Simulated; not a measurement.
# SrHfN2 (II-IV-N2 ordering on rocksalt lattice): testing the settings of Wannier runs, part 2 of 2

Aim: run 5 Wannier inputs for SrHfN2 (II-IV-N2 ordering on rocksalt lattice) as typed, and read from each log whether it ends well.

Plane waves, PAW; the settings change from run to run, as each input shows; no spin-orbit coupling unless a run is so named.

## Step 5: Try 4

input.yaml

```yaml
crystal:
  lattice:
    - [3.4477051202, 0.0, 0.0]
    - [0.0, 3.4477051202, 0.0]
    - [0.0, 0.0, 4.8007102497]
  atoms:
    - { symbol: Sr, position: [0.0, 0.0, 0.0] }
    - { symbol: "N", position: [0.0, 0.0, 0.5] }
    - { symbol: Hf, position: [0.5, 0.5, 0.5] }
    - { symbol: "N", position: [0.5, 0.5, 0.0] }
kpoints:
  mp_grid: { grid: [6, 6, 4] }
  band_path:
    path:
      - [[0.0, 0.0, 0.0], [-6.679417858671e-52, 0.5, 0.0], [0.5, 0.5, 0.0], [0.0, 0.0, 0.0], [0.0, 0.0, 0.5], [-6.679417858671e-52, 0.5, 0.5], [0.5, 0.5, 0.5], [0.0, 0.0, 0.5]]
      - [[-6.679417858671e-52, 0.5, 0.0], [-6.679417858671e-52, 0.5, 0.5]]
      - [[0.5, 0.5, 0.0], [0.5, 0.5, 0.5]]
    npoints: 10
hamiltonian:
  xc: pbe
scf:
  occupations: { method: fermi_dirac, width: 0.02 }
  n_extra_bands: 6
output:
  forces: false
  stress: false
  eigenvalues: true
  wannier:
    kmesh: [6, 6, 4]
    projections: [{ species: "N", l: p, shell: 2 }]
    minimise: true
    write_hr: true
    conv_tol: 1.0e-08
    max_iter: 3000
```

Command:

```console
$ dft run input.yaml --threads 4 --pin off --max-ram 3686MiB --backend cpu --events-out ev --progress --plain --runs-dir out
```

Standard output:

```text
Warning: RAYON_NUM_THREADS=4 ignored (pool sized by the plan → 4); use --threads N
scf.n_extra_bands = 6 over 23 filled bands (N_el = 46.0): the run solves 29 bands
Engine: dft, aarch64-unknown-linux-gnu
Pseudopotentials: kind: paw
Pseudopotential: Sr, paw, valence charge 10, recommended cutoff 420 eV (normal), Sr.paw
Pseudopotential: N, paw, valence charge 5, recommended cutoff 420 eV (normal), N.paw
Pseudopotential: Hf, paw, valence charge 26, recommended cutoff 420 eV (normal), Hf.paw
Functional definition: PBE
  parameter kappa = 0.804
  parameter beta = 0.06672455060314922
  exchange = pbe_x(kappa = kappa, mu = beta*pi^2/3)
  correlation = pbe_c(beta = beta)
Crystal: 4 atoms, lattice volume = 57.064 Å³
Basis set: ecut = 420 eV, 1085 PW (Γ)
Bands: 29, of which v1, the nominal top of the filled ones, is band 23 counted from 1 (22 counted from 0)
Symmetry: 16 space group operations
Space group: P4/mmm (ITA 123), of the structure as read, at distance tolerance 3.8e-5 Å
k-points: 30 of 144
Non-local potential: Sr, projectors of the file, l = 0: 3, l = 1: 2, l = 2: 2
Non-local potential: N, projectors of the file, l = 0: 2, l = 1: 2, l = 2: 1
Non-local potential: Hf, projectors of the file, l = 0: 3, l = 1: 2, l = 2: 2, l = 3: 3
PAW form: soft (Blöchl's): semilocal exchange-correlation on the pseudo side does not see the compensation charge
PAW one-centre angular grid: Sr, 110 points (default); XC on 64 Gauss nodes
PAW one-centre angular grid: N, 110 points (default); XC on 64 Gauss nodes
PAW one-centre angular grid: Hf, 590 points (default); XC on 64 Gauss nodes
Initial density: superposition of atomic densities (neutral atoms: chi_scale 0, normalization atom), corrected by the library's trained network
Initial wavefunctions: pseudopotential atomic-orbital guess
Functional: x = pbe(κ = 0.804, μ = 0.2195149727645171), c = pbe(β = 0.06672455060314922)
SCF iter   1: F=—  HF=-20036.809379 eV  |F-HF|=—  |Δ(HF+E_count)|=         —  Δρ=4.15e-3  dr2=1.03e-2  ethr=1.77e-3  ⟨swp⟩=7.7  Hψ=4094  notcnv=0
preconditioner: auto → Resta (q_TF=auto, 2.632 Å⁻¹)  ε∞=4.5  [insulator: Δε(μ)=0.055 eV  Ē_g=17.502 eV  σ=0.020 eV  W_gap=0.53  n_scr=20 (ndim 8)  ℏωp=32.6 eV  f_vac=0.000  D(μ)=1.39/eV (n_scr^D=6)  ε∞_Penn≈4.5]
SCF iter   2: F=—  HF=-20036.810803 eV  |F-HF|=—  |Δ(HF+E_count)|=   1.42e-3  Δρ=2.17e-3  dr2=2.92e-3  ethr=2.25e-5  ⟨swp⟩=2.1  Hψ=1454  notcnv=0  defer=32
SCF iter   3: F=—  HF=-20036.810498 eV  |F-HF|=—  |Δ(HF+E_count)|=   3.05e-4  Δρ=4.87e-4  dr2=1.09e-4  ethr=6.35e-6  ⟨swp⟩=2.0  Hψ=1149  notcnv=0  defer=32
SCF iter   4: F=—  HF=-20036.810482 eV  |F-HF|=—  |Δ(HF+E_count)|=   1.66e-5  Δρ=1.57e-4  dr2=1.23e-5  ethr=2.36e-7  ⟨swp⟩=2.0  Hψ=1358  notcnv=0  defer=32
SCF iter   5: F=—  HF=-20036.810495 eV  |F-HF|=—  |Δ(HF+E_count)|=   1.32e-5  Δρ=7.20e-5  dr2=3.14e-6  ethr=2.67e-8  ⟨swp⟩=2.0  Hψ=1441  notcnv=0  defer=32
SCF iter   6: F=—  HF=-20036.810489 eV  |F-HF|=—  |Δ(HF+E_count)|=   5.48e-6  Δρ=2.55e-5  dr2=2.61e-7  ethr=6.83e-9  ⟨swp⟩=2.0  Hψ=1491  notcnv=0  defer=32
SCF iter   7: F=-20036.810490 eV  HF=-20036.810490 eV  |F-HF|=2.81e-9  |Δ(HF+E_count)|=   9.59e-8  Δρ=4.55e-6  dr2=8.62e-9  ethr=2.17e-10  ⟨swp⟩=7.0  Hψ=2381  notcnv=0
SCF 1 converged in 7 iterations: F = -20036.810490 eV  dr2 = 8.62e-9
NSCF: frozen V_eff on 93 k-points
NSCF: frozen V_eff on 34 k-points
WARN: eigensolver did not converge in 14 slots of this pass, the one above among them; of largest residual over every band (k=18): 2 band(s) unlocked (lowest unlocked band 27, counted from 0; max residual 8.70e-3 eV among the unlocked bands, 8.70e-3 eV over every band); of lowest unlocked band (k=11): band 27
the Wannier pass solved 34 of the 144 points of its mesh, and has the states at the others by symmetry: states obtained by the crystal's operations at points that were solved too leave a residual of 3.99e-13 eV (read by the count's bands and the next), within 6.67e-6 eV
NSCF: frozen V_eff on 34 k-points
the Wannier pass solved 34 of the 144 points of its mesh, and has the states at the others by symmetry: states obtained by the crystal's operations at points that were solved too leave a residual of 6.15e-13 eV (read by the count's bands and the next), within 6.67e-6 eV
SCF converged after 7 iterations
Free energy (F): -20036.810490 eV
Harris-Foulkes:  -20036.810490 eV  (|F-HF|=2.81e-9)
Internal energy: -20036.809013 eV  (E = F + TS)
E sigma→0 (E₀):  -20036.809751 eV
Entropy (-TS):   -0.001476 eV (-0.369 meV/atom)
Fermi energy:    14.543356 eV
--- Per-component energies (eV) ---
  E_band       = -49.316592
  E_kinetic    = 927.943238
  E_local      = -6765.610850  (includes V_loc(G=0)·N_el)
  E_nonlocal   = -950.313904
  E_hartree    = 2985.205217
  E_xc         = -594.750902
  E_vxc        = -582.760221  (∫ρ·V_xc dr)
  E_paw        = -9873.325973  (= ΣΔE_a)
  E_vpaw       = 1351.015807  (= ΣTr[D̂ρ^β])
  E_aug_tail   = 0.000180  (compensation charges beyond the density's cutoff)
  E_ewald      = -5765.956019
  E_smearing   = -0.001476  (= −TS)
  E_closure    = 0.000000  (closes the sum)
  Σ components = -20036.810490   (vs F -20036.810490, Δ=0.00e0)
--- Band table (eV; the first three rows and the last of 30) ---
  k-point 0: bands = ["-48.0547", "-17.5384", "-16.6248", "-16.6248", "-16.5507", "-0.2336", "0.4614", "0.4813", "0.4813", "1.9003", "1.9459", "1.9459", "1.9756", "2.0010", "2.0227", "2.0274", "2.0274", "12.8280", "12.9572", "12.9572", "13.4556", "14.2049", "14.7586", "14.7586", "16.5866", "16.5866", "16.9422", "17.5416", "18.4214"]
  k-point 1: bands = ["-48.0547", "-17.5548", "-16.6246", "-16.6246", "-16.5322", "-1.1429", "0.4822", "0.4822", "1.7138", "1.8713", "1.9452", "1.9452", "1.9754", "2.0009", "2.0263", "2.0263", "2.2533", "11.8446", "12.7288", "12.8385", "12.8385", "13.5767", "14.4005", "14.4005", "17.1718", "17.4728", "17.4728", "17.5768", "18.2811"]
  k-point 2: bands = ["-48.0547", "-17.5706", "-16.6243", "-16.6243", "-16.5141", "-1.5717", "0.4830", "0.4830", "1.8508", "1.9444", "1.9444", "1.9752", "2.0009", "2.0251", "2.0251", "2.4429", "2.5974", "10.9800", "11.6466", "12.7282", "12.7282", "13.7136", "14.1718", "14.1718", "17.2962", "17.6130", "17.7999", "18.3728", "18.3728"]
  k-point 29: bands = ["-48.0419", "-17.3435", "-16.7909", "-16.7909", "-16.5226", "-1.1369", "-0.3936", "-0.3936", "1.8471", "1.9533", "1.9533", "1.9898", "1.9920", "2.0153", "2.0153", "2.4717", "2.8717", "11.2165", "11.2245", "11.2245", "12.2334", "13.5939", "13.5939", "17.2207", "17.2207", "19.1301", "19.3565", "19.8779", "19.8877"]
Wannier search: line search 1 of at most 3000: gauge-dependent spread (as the search counts it) 0.1812573 Å², largest recent change 6.2e-3 Å² and fall left 2.1e-6 Å² against conv_tol 1.0e-8 Å², 0 stops escaped
```

Run time: 7.8 s. Hardware: 4 threads of Arm Neoverse N1, shared host; peak memory 0.38 GiB.

The run ended, but the log doubts its result. The cause: the eigensolver left some bands unconverged. The analysis is set aside.

## Step 6: Try 5

Edit input.yaml of step 5 so:

```diff
@@ -29,3 +29,3 @@
     kmesh: [6, 6, 4]
-    projections: [{ species: "N", l: p, shell: 2 }]
+    projections: [{ species: Hf, l: d, shell: 5 }, { species: "N", l: p, shell: 2 }]
     minimise: true
```

Command:

```console
$ dft run input.yaml --threads 4 --pin off --max-ram 3686MiB --backend cpu --events-out ev --progress --plain --runs-dir out
```

Standard output:

```text
Warning: RAYON_NUM_THREADS=4 ignored (pool sized by the plan → 4); use --threads N
scf.n_extra_bands = 6 over 23 filled bands (N_el = 46.0): the run solves 29 bands
[... 10 set-up lines as earlier in the session ...]
Crystal: 4 atoms, lattice volume = 57.064 Å³
Basis set: ecut = 420 eV, 1085 PW (Γ)
Bands: 29, of which v1, the nominal top of the filled ones, is band 23 counted from 1 (22 counted from 0)
[... 2 set-up lines as earlier in the session ...]
k-points: 30 of 144
[... 10 set-up lines as earlier in the session ...]
SCF iter   1: F=—  HF=-20036.809379 eV  |F-HF|=—  |Δ(HF+E_count)|=         —  Δρ=4.15e-3  dr2=1.03e-2  ethr=1.77e-3  ⟨swp⟩=7.7  Hψ=4094  notcnv=0
preconditioner: auto → Resta (q_TF=auto, 2.632 Å⁻¹)  ε∞=4.5  [insulator: Δε(μ)=0.055 eV  Ē_g=17.502 eV  σ=0.020 eV  W_gap=0.53  n_scr=20 (ndim 8)  ℏωp=32.6 eV  f_vac=0.000  D(μ)=1.39/eV (n_scr^D=6)  ε∞_Penn≈4.5]
SCF iter   2: F=—  HF=-20036.810803 eV  |F-HF|=—  |Δ(HF+E_count)|=   1.42e-3  Δρ=2.17e-3  dr2=2.92e-3  ethr=2.25e-5  ⟨swp⟩=2.1  Hψ=1454  notcnv=0  defer=32
SCF iter   3: F=—  HF=-20036.810498 eV  |F-HF|=—  |Δ(HF+E_count)|=   3.05e-4  Δρ=4.87e-4  dr2=1.09e-4  ethr=6.35e-6  ⟨swp⟩=2.0  Hψ=1149  notcnv=0  defer=32
SCF iter   4: F=—  HF=-20036.810482 eV  |F-HF|=—  |Δ(HF+E_count)|=   1.66e-5  Δρ=1.57e-4  dr2=1.23e-5  ethr=2.36e-7  ⟨swp⟩=2.0  Hψ=1358  notcnv=0  defer=32
SCF iter   5: F=—  HF=-20036.810495 eV  |F-HF|=—  |Δ(HF+E_count)|=   1.32e-5  Δρ=7.20e-5  dr2=3.14e-6  ethr=2.67e-8  ⟨swp⟩=2.0  Hψ=1441  notcnv=0  defer=32
SCF iter   6: F=—  HF=-20036.810489 eV  |F-HF|=—  |Δ(HF+E_count)|=   5.48e-6  Δρ=2.55e-5  dr2=2.61e-7  ethr=6.83e-9  ⟨swp⟩=2.0  Hψ=1491  notcnv=0  defer=32
SCF iter   7: F=-20036.810490 eV  HF=-20036.810490 eV  |F-HF|=2.81e-9  |Δ(HF+E_count)|=   9.59e-8  Δρ=4.55e-6  dr2=8.62e-9  ethr=2.17e-10  ⟨swp⟩=7.0  Hψ=2381  notcnv=0
SCF 1 converged in 7 iterations: F = -20036.810490 eV  dr2 = 8.62e-9
NSCF: frozen V_eff on 93 k-points
NSCF: frozen V_eff on 34 k-points
WARN: eigensolver did not converge in 14 slots of this pass, the one above among them; of largest residual over every band (k=18): 2 band(s) unlocked (lowest unlocked band 27, counted from 0; max residual 8.70e-3 eV among the unlocked bands, 8.70e-3 eV over every band); of lowest unlocked band (k=11): band 27
the Wannier pass solved 34 of the 144 points of its mesh, and has the states at the others by symmetry: states obtained by the crystal's operations at points that were solved too leave a residual of 3.99e-13 eV (read by the count's bands and the next), within 6.67e-6 eV
NSCF: frozen V_eff on 34 k-points
the Wannier pass solved 34 of the 144 points of its mesh, and has the states at the others by symmetry: states obtained by the crystal's operations at points that were solved too leave a residual of 3.16e-13 eV (read by the count's bands and the next), within 6.67e-6 eV
SCF converged after 7 iterations
Free energy (F): -20036.810490 eV
Harris-Foulkes:  -20036.810490 eV  (|F-HF|=2.81e-9)
Internal energy: -20036.809013 eV  (E = F + TS)
E sigma→0 (E₀):  -20036.809751 eV
Entropy (-TS):   -0.001476 eV (-0.369 meV/atom)
Fermi energy:    14.543356 eV
--- Per-component energies (eV) ---
  E_band       = -49.316592
  E_kinetic    = 927.943238
  E_local      = -6765.610850  (includes V_loc(G=0)·N_el)
  E_nonlocal   = -950.313904
  E_hartree    = 2985.205217
  E_xc         = -594.750902
  E_vxc        = -582.760221  (∫ρ·V_xc dr)
  E_paw        = -9873.325973  (= ΣΔE_a)
  E_vpaw       = 1351.015807  (= ΣTr[D̂ρ^β])
  E_aug_tail   = 0.000180  (compensation charges beyond the density's cutoff)
  E_ewald      = -5765.956019
  E_smearing   = -0.001476  (= −TS)
  E_closure    = 0.000000  (closes the sum)
  Σ components = -20036.810490   (vs F -20036.810490, Δ=0.00e0)
--- Band table (eV; the first three rows and the last of 30) ---
  k-point 0: bands = ["-48.0547", "-17.5384", "-16.6248", "-16.6248", "-16.5507", "-0.2336", "0.4614", "0.4813", "0.4813", "1.9003", "1.9459", "1.9459", "1.9756", "2.0010", "2.0227", "2.0274", "2.0274", "12.8280", "12.9572", "12.9572", "13.4556", "14.2049", "14.7586", "14.7586", "16.5866", "16.5866", "16.9422", "17.5416", "18.4214"]
  k-point 1: bands = ["-48.0547", "-17.5548", "-16.6246", "-16.6246", "-16.5322", "-1.1429", "0.4822", "0.4822", "1.7138", "1.8713", "1.9452", "1.9452", "1.9754", "2.0009", "2.0263", "2.0263", "2.2533", "11.8446", "12.7288", "12.8385", "12.8385", "13.5767", "14.4005", "14.4005", "17.1718", "17.4728", "17.4728", "17.5768", "18.2811"]
  k-point 2: bands = ["-48.0547", "-17.5706", "-16.6243", "-16.6243", "-16.5141", "-1.5717", "0.4830", "0.4830", "1.8508", "1.9444", "1.9444", "1.9752", "2.0009", "2.0251", "2.0251", "2.4429", "2.5974", "10.9800", "11.6466", "12.7282", "12.7282", "13.7136", "14.1718", "14.1718", "17.2962", "17.6130", "17.7999", "18.3728", "18.3728"]
  k-point 29: bands = ["-48.0419", "-17.3435", "-16.7909", "-16.7909", "-16.5226", "-1.1369", "-0.3936", "-0.3936", "1.8471", "1.9533", "1.9533", "1.9898", "1.9920", "2.0153", "2.0153", "2.4717", "2.8717", "11.2165", "11.2245", "11.2245", "12.2334", "13.5939", "13.5939", "17.2207", "17.2207", "19.1301", "19.3565", "19.8779", "19.8877"]
Wannier search: line search 1 of at most 3000: gauge-dependent spread (as the search counts it) 1.3713144 Å², largest recent change 6.3e-1 Å² and fall left 1.4e-3 Å² against conv_tol 1.0e-8 Å², 0 stops escaped
```

Run time: 8.8 s. Hardware: 4 threads of Arm Neoverse N1, shared host; peak memory 0.4 GiB.

The run ended, but the log doubts its result. The cause: the eigensolver left some bands unconverged. The analysis is set aside.

## Step 7: Summary

The summary covers parts 1 to 2.

| try | settings | ended | fault | time |
| --- | --- | --- | --- | --- |
| 1 | PBE, 8 functions, 6×6×4 | ended with warnings | the eigensolver left some bands unconverged | 8.5 s |
| 2 | PBE, 8 functions, 4×4×2 | ended with warnings | the eigensolver left some bands unconverged | 5.4 s |
| 3 | PBE, 8 functions, 6×6×6 | ended with warnings | the eigensolver left some bands unconverged | 10 s |
| 4 | PBE, 6 functions, 6×6×4 | ended with warnings | the eigensolver left some bands unconverged | 7.8 s |
| 5 | PBE, 11 functions, 6×6×4 | ended with warnings | the eigensolver left some bands unconverged | 8.8 s |

5 ended with warnings. No run passed without a fault or warning, so no result is quoted.
